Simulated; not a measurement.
Task: a comparison of dispersion corrections of CH3B2FO, SMILES BB1OC1F, with the DFT code, driven from Python. Give the script and its output. Level of theory (for the species named): PBE, def2-SVP basis, multiplicity 1, D3BJ dispersion.

```json
{"atom": "B", "x (Å)": "-0.7495", "y (Å)": "0.3287", "z (Å)": "1.4400"}
{"atom": "B", "x (Å)": "0.1588", "y (Å)": "0.3612", "z (Å)": "0.0792"}
{"atom": "O", "x (Å)": "0.5231", "y (Å)": "0.8845", "z (Å)": "-1.2837"}
{"atom": "C", "x (Å)": "0.6653", "y (Å)": "-0.4719", "z (Å)": "-1.1704"}
{"atom": "F", "x (Å)": "1.8911", "y (Å)": "-0.9611", "z (Å)": "-1.1399"}
{"atom": "H", "x (Å)": "-1.2650", "y (Å)": "1.4037", "z (Å)": "1.8117"}
{"atom": "H", "x (Å)": "-0.9946", "y (Å)": "-0.6330", "z (Å)": "2.0042"}
{"atom": "H", "x (Å)": "-0.1371", "y (Å)": "-0.9692", "z (Å)": "-1.7970"}
```

`ch3b2fo.py`
```python
"""Dispersion corrections for CH3B2FO."""

from dataclasses import dataclass
import warnings

import dft as az


@dataclass(frozen=True)
class RunConfig:
    basis_set: str = "def2-SVP"


settings = RunConfig()

GEOMETRY = """
B    -0.74950    0.32870    1.44000
B     0.15880    0.36120    0.07920
O     0.52310    0.88450   -1.28370
C     0.66530   -0.47190   -1.17040
F     1.89110   -0.96110   -1.13990
H    -1.26500    1.40370    1.81170
H    -0.99460   -0.63300    2.00420
H    -0.13710   -0.96920   -1.79700
"""

warnings.simplefilter("ignore", az.DeckWarning)

mol = az.Crystal.molecule()
for line in GEOMETRY.strip().splitlines():
    symbol, *xyz = line.split()
    mol = mol.atom(symbol, [float(v) for v in xyz])

calculation = mol.calculation().basis(gaussian=settings.basis_set)
for name in ["pbe", "pbe0"]:
    for correction in ("d3bj", "d4"):
        summary = calculation.functional(name, dispersion=correction).run(threads=1).report
        print(f"{name:8s} {correction:5s} total {summary['free_energy_ev']:.5f} eV, of which dispersion {1000 * summary['dispersion']['energy']['ev']:.2f} meV")
```

Running `python ch3b2fo.py` prints:
```text
pbe      d3bj  total -7185.77524 eV, of which dispersion -111.26 meV
pbe      d4    total -7185.78097 eV, of which dispersion -117.00 meV
pbe0     d3bj  total -7186.07152 eV, of which dispersion -95.48 meV
pbe0     d4    total -7186.07382 eV, of which dispersion -97.78 meV
```

Reading the output:
- These settings explore the input space; basis and method may be short of convergence.
- The geometry is a force-field or estimated start, not a minimum of this method, and the basis set is short of its limit. D4 holds the three-body term, and d3bj doesn't.
- Hardware and time: 7 s on 1 thread of Arm Neoverse V2, on a shared host, peak memory 0.21 GiB.
